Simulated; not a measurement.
# LuBi: what the functional changes, part 2 of 2

Aim: hold the geometry of LuBi and change the functional (LDA, PBEsol, r²SCAN), with LAPW and PAW, to see how pressure and electronic structure move. Some runs scale the volume too.

Several functionals; a cell built from a prototype (rocksalt type), not taken from measurement. The steps go on from the part before.

## (7) PBEsol, PAW

input.yaml

```yaml
crystal:
  lattice:
    - [0.0, 3.1176640933, 3.1176640933]
    - [3.1176640933, 0.0, 3.1176640933]
    - [3.1176640933, 3.1176640933, 0.0]
  atoms:
    - { symbol: Lu, position: [0.0, 0.0, 0.0] }
    - { symbol: Bi, position: [0.5, 0.5, 0.5] }
kpoints:
  mp_grid: { grid: [10, 10, 10] }
  band_path:
    path:
      - [0.0, 0.0, 0.0]
      - [0.5, 0.0, 0.5]
      - [0.625, 0.25, 0.625]
      - [0.375, 0.375, 0.75]
      - [0.0, 0.0, 0.0]
      - [0.5, 0.5, 0.5]
      - [0.5, 0.25, 0.75]
      - [0.5, 0.0, 0.5]
    npoints: 5
scf:
  occupations: { method: fermi_dirac, width: 0.08 }
hamiltonian:
  xc: pbesol
  pseudopotentials: { kind: paw }
output:
  forces: true
  stress: true
  eigenvalues: true
  efg: { contact_densities: true }
```

The log of the run, shortened:

```text
Lu, Bi: output.efg is read without spin–orbit coupling, which moves field gradients at and beside such atoms by some per cent and up to a factor of two; PAW files take it under magnetization.noncollinear and magnetization.spin_orbit
[...]
Pseudopotentials: kind: paw
Pseudopotential: Lu, paw, valence charge 25, recommended cutoff 420 eV (normal)
Pseudopotential: Bi, paw, valence charge 15, recommended cutoff 420 eV (normal)
Functional definition: PBEsol
[...]
Crystal: 2 atoms, lattice volume = 60.606 Å³
Basis set: ecut = 420 eV, 1243 PW (Γ), exchange–correlation on 60×60×60 points (8 copies of the dense FFT grid, shifted against one another)
Bands: 24, of which v1, the nominal top of the filled ones, is band 20 counted from 1 (19 counted from 0)
Symmetry: 48 space group operations
Space group: Fm-3m (ITA 225), of the structure as read, at distance tolerance 3.9e-5 Å
k-points: 47 of 1000
[...]
Free energy (F): -26854.980262 eV
[...]
E sigma→0 (E₀):  -26854.976776 eV
Entropy (-TS):   -0.006971 eV (-3.485 meV/atom)
Fermi energy:    12.406828 eV
[...]
--- Forces (eV/Å), atoms counted from 1 ---
  atom   1  Lu     0.00000000    -0.00000000    -0.00000000
  atom   2  Bi     0.00000000    -0.00000000    -0.00000000
[...]
--- Stress (GPa, compression-positive) ---
       -2.770977       0.000000       0.000000
        0.000000      -2.770977      -0.000000
        0.000000       0.000000      -2.770977
  P = ⅓ Tr σ = -2.7710 GPa (-27.710 kbar)
--- PAW observables at the nuclei: V_zz in 10²¹ V/m², potentials from the cell's mean, atoms counted from 1 ---
  atom   1  Lu V_zz =    -0.000000   η = 0.0000   by run symmetry: forbidden
            electrostatic potential = -13868.629302 V   contact ρ = 6956006.026470 e/Å³
  atom   2  Bi V_zz =    -0.000000   η = 0.0000   by run symmetry: forbidden
            electrostatic potential = -17833.201667 V   contact ρ = 17883496.577409 e/Å³
--- Band table (eV; the first three rows and the last of 47) ---
[... band rows left out ...]
[...]
```

It took 6.7 s on 1 thread, shared host.

Result: pressure -2.77 GPa; no gap.

## (8) r²SCAN, LAPW

input.yaml, as its differences from that of step 7:

```diff
@@ -24,4 +24,4 @@
 hamiltonian:
-  xc: pbesol
-  pseudopotentials: { kind: paw }
+  xc: r2scan
+  pseudopotentials: { kind: all_electron, lapw: { basis_error: 0.0005 } }
 output:
@@ -30,2 +30 @@
   eigenvalues: true
-  efg: { contact_densities: true }
```

The log of the run, shortened:

```text
LAPW: plane waves up to 7.770 Å⁻¹, error target 5.0e-4 eV per atom; small_component_spin mean_spin; Lu in spheres of 1.583 Å, 35 of its electrons in bands, Dirac shells []; Bi in spheres of 1.534 Å, 37 of its electrons in bands, Dirac shells []
[...]
Pseudopotentials: kind: all_electron
Pseudopotential: Lu, LAPW, valence charge 35, Koelling and Harmon's equation, gaussian nucleus
Pseudopotential: Bi, LAPW, valence charge 37, Koelling and Harmon's equation, gaussian nucleus
Functional definition: r2SCAN
[...]
Crystal: 2 atoms, lattice volume = 60.606 Å³
Basis set: ecut = 230.03257640625165 eV, 531 PW (Γ), exchange–correlation at level 3
Bands: 44, of which v1, the nominal top of the filled ones, is band 36 counted from 1 (35 counted from 0)
Symmetry: 48 space group operations
Space group: Fm-3m (ITA 225), of the structure as read, at distance tolerance 3.9e-5 Å
k-points: 47 of 1000
[...]
the basis was enlarged: its passes take 4.7 MiB over the memory plan, 1 of 1 planned eigensolver slots
[...]
SCF iter   8: F=-982063.538977 eV  HF=-982063.538977 eV  |F-HF|=5.82e-8  |Δ(HF+E_count)|=   1.00e-6  Δρ=3.36e-6  dr2=5.18e-9  dr2_τ=4.10e-8  ethr=1.22e-10  ⟨swp⟩=3.0  Hψ=6475  notcnv=0
[...]
NSCF: frozen V_eff on 36 k-points
SCF converged after 8 iterations
Free energy (F): -982063.538977 eV
[...]
E sigma→0 (E₀):  -982063.536166 eV
Entropy (-TS):   -0.005622 eV (-2.811 meV/atom)
Fermi energy:    15.322543 eV
[...]
--- Forces (eV/Å), atoms counted from 1 ---
  atom   1  Lu    -0.00000000     0.00000000    -0.00000000
  atom   2  Bi     0.00000000    -0.00000000    -0.00000000
[...]
--- Stress (GPa, compression-positive) ---
       -0.976632      -0.000000      -0.000000
       -0.000000      -0.976632      -0.000000
       -0.000000      -0.000000      -0.976632
  P = ⅓ Tr σ = -0.9766 GPa (-9.766 kbar)
--- Band table (eV; the first three rows and the last of 47) ---
[...]
```

It took 25 s on 1 thread, shared host.

Result: pressure -0.98 GPa; no gap.

## (9) r²SCAN, PAW

input.yaml, as its differences from that of step 8:

```diff
@@ -25,3 +25,3 @@
   xc: r2scan
-  pseudopotentials: { kind: all_electron, lapw: { basis_error: 0.0005 } }
+  pseudopotentials: { kind: paw }
 output:
@@ -30 +30,2 @@
   eigenvalues: true
+  efg: { contact_densities: true }
```

The log of the run, shortened:

```text
Lu, Bi: output.efg is read without spin–orbit coupling, which moves field gradients at and beside such atoms by some per cent and up to a factor of two; PAW files take it under magnetization.noncollinear and magnetization.spin_orbit
[...]
Pseudopotentials: kind: paw
Pseudopotential: Lu, paw, valence charge 25, recommended cutoff 500 eV (meta_gga)
Pseudopotential: Bi, paw, valence charge 15, recommended cutoff 500 eV (meta_gga)
Functional definition: r2SCAN
[...]
Crystal: 2 atoms, lattice volume = 60.606 Å³
Basis set: ecut = 500 eV, 1471 PW (Γ), exchange–correlation on 144×144×144 points (64 copies of the dense FFT grid, shifted against one another)
Bands: 24, of which v1, the nominal top of the filled ones, is band 20 counted from 1 (19 counted from 0)
Symmetry: 48 space group operations
Space group: Fm-3m (ITA 225), of the structure as read, at distance tolerance 3.9e-5 Å
[...]
Free energy (F): -27156.603301 eV
[...]
E sigma→0 (E₀):  -27156.600483 eV
Entropy (-TS):   -0.005636 eV (-2.818 meV/atom)
Fermi energy:    12.600418 eV
[...]
--- Forces (eV/Å), atoms counted from 1 ---
  atom   1  Lu     0.00000000     0.00000000     0.00000000
  atom   2  Bi     0.00000000    -0.00000000    -0.00000000
[...]
--- Stress (GPa, compression-positive) ---
       -0.967649       0.000000       0.000000
       -0.000000      -0.967649      -0.000000
        0.000000       0.000000      -0.967649
  P = ⅓ Tr σ = -0.9676 GPa (-9.676 kbar)
--- PAW observables at the nuclei: V_zz in 10²¹ V/m², potentials from the cell's mean, atoms counted from 1 ---
  atom   1  Lu V_zz =    -0.000000   η = 0.0000   by run symmetry: forbidden
            electrostatic potential = -13869.498047 V   contact ρ = 6961533.891557 e/Å³
  atom   2  Bi V_zz =    -0.000000   η = 0.0000   by run symmetry: forbidden
            electrostatic potential = -17833.592760 V   contact ρ = 17898291.521417 e/Å³
--- Band table (eV; the first three rows and the last of 47) ---
[... band rows left out ...]
[...]
```

It took 12 s on 1 thread, shared host.

Read from it: pressure -0.97 GPa; no gap.

## (10) r²SCAN, LAPW, volume × 0.96

input.yaml

```yaml
crystal:
  lattice:
    - [0.0, 3.0755283323, 3.0755283323]
    - [3.0755283323, 0.0, 3.0755283323]
    - [3.0755283323, 3.0755283323, 0.0]
  atoms:
    - { symbol: Lu, position: [0.0, 0.0, 0.0] }
    - { symbol: Bi, position: [0.5, 0.5, 0.5] }
kpoints:
  mp_grid: { grid: [10, 10, 10] }
scf:
  occupations: { method: fermi_dirac, width: 0.08 }
hamiltonian:
  xc: r2scan
  pseudopotentials: { kind: all_electron, lapw: { basis_error: 0.0005 } }
output:
  forces: true
  stress: true
  eigenvalues: true
```

The log of the run, shortened:

```text
LAPW: plane waves up to 7.905 Å⁻¹, error target 5.0e-4 eV per atom; small_component_spin mean_spin; Lu in spheres of 1.562 Å, 35 of its electrons in bands, Dirac shells []; Bi in spheres of 1.513 Å, 37 of its electrons in bands, Dirac shells []
[...]
Pseudopotentials: kind: all_electron
Pseudopotential: Lu, LAPW, valence charge 35, Koelling and Harmon's equation, gaussian nucleus
Pseudopotential: Bi, LAPW, valence charge 37, Koelling and Harmon's equation, gaussian nucleus
Functional definition: r2SCAN
[...]
Crystal: 2 atoms, lattice volume = 58.182 Å³
Basis set: ecut = 238.08806820716165 eV, 531 PW (Γ), exchange–correlation at level 3
Bands: 44, of which v1, the nominal top of the filled ones, is band 36 counted from 1 (35 counted from 0)
Symmetry: 48 space group operations
Space group: Fm-3m (ITA 225), of the structure as read, at distance tolerance 3.9e-5 Å
k-points: 47 of 1000
[...]
the basis was enlarged: its passes take 4.6 MiB over the memory plan, 1 of 1 planned eigensolver slots
[...]
SCF iter  12: F=-982063.535459 eV  HF=-982063.535459 eV  |F-HF|=7.45e-9  |Δ(HF+E_count)|=   2.91e-9  Δρ=2.66e-6  dr2=6.55e-9  dr2_τ=9.18e-8  ethr=1.05e-10  ⟨swp⟩=3.0  Hψ=6278  notcnv=0
[...]
SCF converged after 12 iterations
Free energy (F): -982063.535459 eV
[...]
E sigma→0 (E₀):  -982063.532323 eV
Entropy (-TS):   -0.006272 eV (-3.136 meV/atom)
Fermi energy:    16.067404 eV
[...]
--- Forces (eV/Å), atoms counted from 1 ---
  atom   1  Lu     0.00000000    -0.00000000    -0.00000000
  atom   2  Bi    -0.00000000     0.00000000    -0.00000000
[...]
--- Stress (GPa, compression-positive) ---
        1.532021       0.000000      -0.000000
        0.000000       1.532021      -0.000000
       -0.000000      -0.000000       1.532021
  P = ⅓ Tr σ = 1.5320 GPa (15.320 kbar)
--- Band table (eV; the first three rows and the last of 47) ---
[...]
```

It took 25 s on 1 thread, shared host.

Result: pressure 1.53 GPa; no gap.

## (11) r²SCAN, PAW, volume × 0.96

input.yaml, as its differences from that of step 10:

```diff
@@ -14,3 +14,3 @@
   xc: r2scan
-  pseudopotentials: { kind: all_electron, lapw: { basis_error: 0.0005 } }
+  pseudopotentials: { kind: paw }
 output:
@@ -19 +19,2 @@
   eigenvalues: true
+  efg: { contact_densities: true }
```

The log of the run, shortened:

```text
Lu, Bi: output.efg is read without spin–orbit coupling, which moves field gradients at and beside such atoms by some per cent and up to a factor of two; PAW files take it under magnetization.noncollinear and magnetization.spin_orbit
[...]
Pseudopotentials: kind: paw
Pseudopotential: Lu, paw, valence charge 25, recommended cutoff 500 eV (meta_gga)
Pseudopotential: Bi, paw, valence charge 15, recommended cutoff 500 eV (meta_gga)
Functional definition: r2SCAN
[...]
Crystal: 2 atoms, lattice volume = 58.182 Å³
Basis set: ecut = 500 eV, 1459 PW (Γ), exchange–correlation on 128×128×128 points (64 copies of the dense FFT grid, shifted against one another)
Bands: 24, of which v1, the nominal top of the filled ones, is band 20 counted from 1 (19 counted from 0)
Symmetry: 48 space group operations
Space group: Fm-3m (ITA 225), of the structure as read, at distance tolerance 3.9e-5 Å
[...]
Free energy (F): -27156.599593 eV
[...]
E sigma→0 (E₀):  -27156.596450 eV
Entropy (-TS):   -0.006284 eV (-3.142 meV/atom)
Fermi energy:    13.231879 eV
[...]
--- Forces (eV/Å), atoms counted from 1 ---
  atom   1  Lu    -0.00000000     0.00000000    -0.00000000
  atom   2  Bi     0.00000000    -0.00000000    -0.00000000
[...]
--- Stress (GPa, compression-positive) ---
        1.542442       0.000000      -0.000000
        0.000000       1.542442       0.000000
       -0.000000      -0.000000       1.542442
  P = ⅓ Tr σ = 1.5424 GPa (15.424 kbar)
--- PAW observables at the nuclei: V_zz in 10²¹ V/m², potentials from the cell's mean, atoms counted from 1 ---
  atom   1  Lu V_zz =    -0.000000   η = 0.0000   by run symmetry: forbidden
            electrostatic potential = -13870.371226 V   contact ρ = 6961535.014625 e/Å³
  atom   2  Bi V_zz =    -0.000000   η = 0.0000   by run symmetry: forbidden
            electrostatic potential = -17834.324030 V   contact ρ = 17898286.192703 e/Å³
--- Band table (eV; the first three rows and the last of 47) ---
[... band rows left out ...]
[...]
```

Wall time 7.9 s (1 thread, shared host).

Result: pressure 1.54 GPa; no gap.

## (12) Comparison

| run | pressure (GPa) | SCF cycles, all passes |
| --- | --- | --- |
| LDA, LAPW | -4.72 | 8 |
| LDA, PAW | -4.73 | 8 |
| LDA, LAPW, volume × 0.96 | -2.69 | 8 |
| LDA, PAW, volume × 0.96 | -2.70 | 8 |
| PBEsol, LAPW | -2.75 | 11 |
| PBEsol, PAW | -2.77 | 9 |
| r²SCAN, LAPW | -0.98 | 8 |
| r²SCAN, PAW | -0.97 | 7 |
| r²SCAN, LAPW, volume × 0.96 | 1.53 | 12 |
| r²SCAN, PAW, volume × 0.96 | 1.54 | 8 |

## (13) Results

What follows sums up all 2 parts.

```
                             quantity      value
                 pressure, LDA (LAPW)  -4.72 GPa
              pressure, PBEsol (LAPW)  -2.75 GPa
              pressure, r²SCAN (LAPW)  -0.98 GPa
   pressure, LDA, LAPW, volume × 0.96  -2.69 GPa
pressure, r²SCAN, LAPW, volume × 0.96   1.53 GPa
```

What this shows: At the same cell the pressure rises in the order LDA (-4.7 GPa) < PBEsol (-2.8 GPa) < r²SCAN (-1.0 GPa) (LAPW): the lower it is, the smaller the cell that the functional wants. A straight line through the two r²SCAN volumes puts zero pressure near 29.83 Å³/atom. Over the pairs set side by side here (LDA, LDA, PBEsol, r²SCAN, r²SCAN), PAW stays within 0.02 GPa of LAPW. Spin-orbit coupling is left out, though the cell holds Bi; in elements this heavy it can shift bands and gaps by tenths of an eV.
